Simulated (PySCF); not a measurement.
# A gas-phase reaction: CH11Ge3NO3 + H3O3Y → CH12Ge3NO5Y + H2O, part 2 of 2

PySCF 2.14.0. Atoms count from 0, parts from 1.

### Step 5. Reaction energy: revPBE/cc-pVDZ Y:def2-SVP

The job: settings as JSON, then the geometry in Å.

```
{"job": {"kind": "react", "xc": "revPBE", "basis": {"default": "cc-pVDZ", "Y": "def2-SVP"}, "scf": {"max_cycle": 89}}, "charge": 0, "multiplicity": 1}
-1 CH11Ge3NO3 charge 0 multiplicity 1
C     -1.889970     1.344380    -0.437120
O     -1.139470     1.414850     0.755680
Ge     0.264280     0.417490     1.104020
N      0.890050     0.745150     2.749910
O      1.509540     0.786860    -0.039110
Ge     2.071530     0.238370    -1.590390
O     -0.187840    -1.248170     0.998730
Ge    -0.741540    -2.366750    -0.211820
H     -1.295520     1.666010    -1.297960
H     -2.255330     0.325080    -0.617920
H     -2.742540     2.013590    -0.315070
H      1.291140     1.667850     2.855400
H      0.206790     0.608370     3.483220
H      3.272640     1.107170    -1.794670
H      1.001860     0.490090    -2.626180
H      2.400660    -1.226760    -1.515070
H      0.015940    -3.622030     0.096080
H     -2.223210    -2.515400     0.001720
H     -0.449010    -1.846160    -1.599460

-1 H3O3Y charge 0 multiplicity 1
O     -0.497000     1.715420    -0.407950
Y      0.463090     0.246250     0.472670
O     -0.870060    -0.913280     1.328500
O      1.367060    -0.802080    -0.920040
H     -0.131600     1.990800    -1.261380
H     -1.702490    -0.477560     1.562920
H      1.371000    -1.759550    -0.774710

+1 CH12Ge3NO5Y charge 0 multiplicity 1
C      0.363230    -2.427670    -0.983010
O      1.136010    -1.876220     0.072300
Ge     1.337550    -0.166870     0.389270
N      1.980990     0.919120    -0.869150
Y      0.027920     1.298740    -1.711520
O     -0.426810    -0.008190    -3.110900
O     -1.828690     2.044550    -1.312580
O      2.026570    -0.085910     1.951760
Ge     1.293160     0.920730     3.210930
O     -0.321450     0.652650     0.572660
Ge    -1.986840     0.034780     0.204380
H      0.852840    -3.354890    -1.283640
H     -0.644940    -2.655870    -0.617920
H      0.292270    -1.757270    -1.852000
H      2.770760     0.552850    -1.389100
H     -1.153150     0.191800    -3.720730
H     -2.066680     2.874810    -0.881520
H      1.191770     2.338440     2.718290
H     -0.042340     0.347130     3.581870
H      2.326980     0.765270     4.283320
H     -2.039890    -1.206940     1.107590
H     -2.890520     1.038460     0.860800
H     -2.198740    -0.439480    -1.221100

+1 H2O charge 0 multiplicity 1
O     -0.005610     0.379280    -0.005420
H     -0.769170    -0.200930     0.011670
H      0.774780    -0.178350    -0.006250
```

With the program's defaults for keys left out, this is: revPBE/cc-pVDZ Y:def2-SVP reaction energy of separated species, gas phase.

What it wrote:

```text
species 1 (CH11Ge3NO3)
final grid: 154032 points
cycle   1  E = -6555.1144272983  dE = -5.426e-01  |g| = 1.481e+00  |ddm| = 8.229e+00
cycle   2  E = -6552.8429288028  dE =  2.271e+00  |g| = 3.511e+00  |ddm| = 6.849e+00
cycle   3  E = -6555.4887721980  dE = -2.646e+00  |g| = 4.414e-01  |ddm| = 5.101e+00
cycle   4  E = -6555.5196791584  dE = -3.091e-02  |g| = 3.092e-01  |ddm| = 1.334e+00
cycle   5  E = -6555.5373264261  dE = -1.765e-02  |g| = 1.005e-01  |ddm| = 4.902e-01
cycle   6  E = -6555.5394224688  dE = -2.096e-03  |g| = 2.965e-02  |ddm| = 1.985e-01
cycle   7  E = -6555.5395997702  dE = -1.773e-04  |g| = 9.810e-03  |ddm| = 4.974e-02
cycle   8  E = -6555.5396194433  dE = -1.967e-05  |g| = 2.109e-03  |ddm| = 1.824e-02
cycle   9  E = -6555.5396203114  dE = -8.681e-07  |g| = 8.071e-04  |ddm| = 4.541e-03
cycle  10  E = -6555.5396204376  dE = -1.262e-07  |g| = 4.295e-04  |ddm| = 1.749e-03
cycle  11  E = -6555.5396204603  dE = -2.269e-08  |g| = 2.668e-04  |ddm| = 8.191e-04
cycle  12  E = -6555.5396204750  dE = -1.478e-08  |g| = 3.090e-05  |ddm| = 3.758e-04
cycle  13  E = -6555.5396204752  dE = -1.792e-10  |g| = 1.891e-05  |ddm| = 1.126e-04
converged SCF energy = -6555.5396204752

species 2 (H3O3Y)
final grid: 63784 points
cycle   1  E = -265.2231044372  dE = -4.598e+00  |g| = 1.580e+00  |ddm| = 6.350e+00
cycle   2  E = -264.8597727202  dE =  3.633e-01  |g| = 2.145e+00  |ddm| = 5.801e+00
cycle   3  E = -265.8142786569  dE = -9.545e-01  |g| = 6.903e-01  |ddm| = 3.374e+00
cycle   4  E = -265.9188544112  dE = -1.046e-01  |g| = 1.298e-01  |ddm| = 9.287e-01
cycle   5  E = -265.9222210532  dE = -3.367e-03  |g| = 2.062e-02  |ddm| = 1.423e-01
cycle   6  E = -265.9223143878  dE = -9.333e-05  |g| = 5.346e-03  |ddm| = 2.533e-02
cycle   7  E = -265.9223203033  dE = -5.916e-06  |g| = 9.669e-04  |ddm| = 6.596e-03
cycle   8  E = -265.9223204637  dE = -1.603e-07  |g| = 5.266e-04  |ddm| = 1.568e-03
cycle   9  E = -265.9223205164  dE = -5.279e-08  |g| = 1.348e-04  |ddm| = 6.695e-04
cycle  10  E = -265.9223205202  dE = -3.762e-09  |g| = 4.667e-06  |ddm| = 1.444e-04
cycle  11  E = -265.9223205202  dE = -7.617e-12  |g| = 2.871e-07  |ddm| = 8.575e-06
converged SCF energy = -265.9223205202

species 3 (CH12Ge3NO5Y)
final grid: 195864 points
cycle   1  E = -6728.2441931243  dE =  1.093e+01  |g| = 5.476e+00  |ddm| = 1.104e+01
cycle   2  E = -6528.3521360894  dE =  1.999e+02  |g| = 1.406e+01  |ddm| = 1.425e+02
cycle   3  E = -6719.1725202399  dE = -1.908e+02  |g| = 6.639e+00  |ddm| = 1.416e+02
cycle   4  E = -6733.8527782011  dE = -1.468e+01  |g| = 5.025e+00  |ddm| = 1.935e+01
cycle   5  E = -6741.7315718898  dE = -7.879e+00  |g| = 2.998e+00  |ddm| = 1.184e+01
cycle   6  E = -6743.9866718061  dE = -2.255e+00  |g| = 2.104e+00  |ddm| = 6.629e+00
cycle   7  E = -6744.8994207248  dE = -9.127e-01  |g| = 7.585e-01  |ddm| = 3.518e+00
cycle   8  E = -6744.9442349509  dE = -4.481e-02  |g| = 6.502e-01  |ddm| = 1.710e+00
cycle   9  E = -6745.0292220791  dE = -8.499e-02  |g| = 1.876e-01  |ddm| = 9.869e-01
cycle  10  E = -6745.0359071530  dE = -6.685e-03  |g| = 1.065e-01  |ddm| = 4.246e-01
cycle  11  E = -6745.0380396097  dE = -2.132e-03  |g| = 4.792e-02  |ddm| = 2.010e-01
cycle  12  E = -6745.0383253626  dE = -2.858e-04  |g| = 3.357e-02  |ddm| = 1.166e-01
cycle  13  E = -6745.0385768792  dE = -2.515e-04  |g| = 1.132e-02  |ddm| = 5.749e-02
cycle  14  E = -6745.0386018153  dE = -2.494e-05  |g| = 3.276e-03  |ddm| = 1.815e-02
cycle  15  E = -6745.0386032566  dE = -1.441e-06  |g| = 2.004e-03  |ddm| = 5.732e-03
cycle  16  E = -6745.0386040714  dE = -8.148e-07  |g| = 3.940e-04  |ddm| = 3.054e-03
cycle  17  E = -6745.0386040848  dE = -1.346e-08  |g| = 3.324e-04  |ddm| = 1.077e-03
cycle  18  E = -6745.0386041044  dE = -1.955e-08  |g| = 1.564e-04  |ddm| = 5.987e-04
cycle  19  E = -6745.0386041088  dE = -4.431e-09  |g| = 5.668e-05  |ddm| = 2.466e-04
cycle  20  E = -6745.0386041093  dE = -4.384e-10  |g| = 3.536e-05  |ddm| = 1.103e-04
cycle  21  E = -6745.0386041095  dE = -2.765e-10  |g| = 1.064e-05  |ddm| = 5.773e-05
converged SCF energy = -6745.0386041095

species 4 (H2O)
final grid: 21952 points
cycle   1  E = -76.2861530969  dE =  7.416e-02  |g| = 7.688e-01  |ddm| = 3.028e+00
cycle   2  E = -76.0812397764  dE =  2.049e-01  |g| = 1.273e+00  |ddm| = 2.341e+00
cycle   3  E = -76.3938439104  dE = -3.126e-01  |g| = 3.357e-02  |ddm| = 1.489e+00
cycle   4  E = -76.3940875572  dE = -2.436e-04  |g| = 6.087e-03  |ddm| = 4.360e-02
cycle   5  E = -76.3940933104  dE = -5.753e-06  |g| = 9.852e-04  |ddm| = 6.793e-03
cycle   6  E = -76.3940934997  dE = -1.894e-07  |g| = 3.943e-05  |ddm| = 1.348e-03
cycle   7  E = -76.3940935002  dE = -5.132e-10  |g| = 2.507e-06  |ddm| = 1.203e-04
converged SCF energy = -76.3940935002

Reaction energy = 18.351 kcal/mol
```

Wall time 4.2 min (1 thread of Intel Xeon Platinum 8488C, shared host); peak memory 0.68 GiB.

The cap on cycles was not reached: the SCF converged in each of its 4 runs, the longest in 21 cycles.

Reaction energy at this level: 18.35 kcal/mol.

### Step 6. Comparing the runs

Energies in kcal/mol, with wall time:

| run | reaction | time |
| --- | --- | --- |
| PBE0-D3(BJ)/def2-SVP | 10.91 | 97 s |
| PBE0-D4/def2-SVP | 11.20 | 99 s |
| PW6B95-D3(BJ)/def2-SVP | 8.74 | 2.2 min |
| revPBE/cc-pVDZ Y:def2-SVP | 18.35 | 4.2 min |

### Step 7. Outcome

The summary covers parts 1 to 2.

```
                                                quantity                   value
                  reaction energy (PBE0-D3(BJ)/def2-SVP)          10.91 kcal/mol
                     ΔH, ΔG at 298 K (xTB thermal terms)   +10.8, +15.3 kcal/mol
range of the reaction energy over the runs of this table  8.74 to 18.35 kcal/mol
```

The reaction is endothermic by 10.8 kcal/mol in the gas phase; dispersion gives -4.42, and xTB itself gave -40.64 for the electronic energy (xTB energies and thermal terms come from the earlier relaxation of each species, not shown). No barrier was sought. xTB and this level differ widely in the electronic energy, so what comes from xTB (the thermal terms above all) is less safe here. The reaction energy runs from 8.74 (PW6B95-D3(BJ)/def2-SVP) to 18.35 kcal/mol (revPBE/cc-pVDZ Y:def2-SVP). Some runs hold a dispersion term and some don't. Tight-binding geometries are rough for metal atoms; that holds for every run here that uses one unrelaxed.
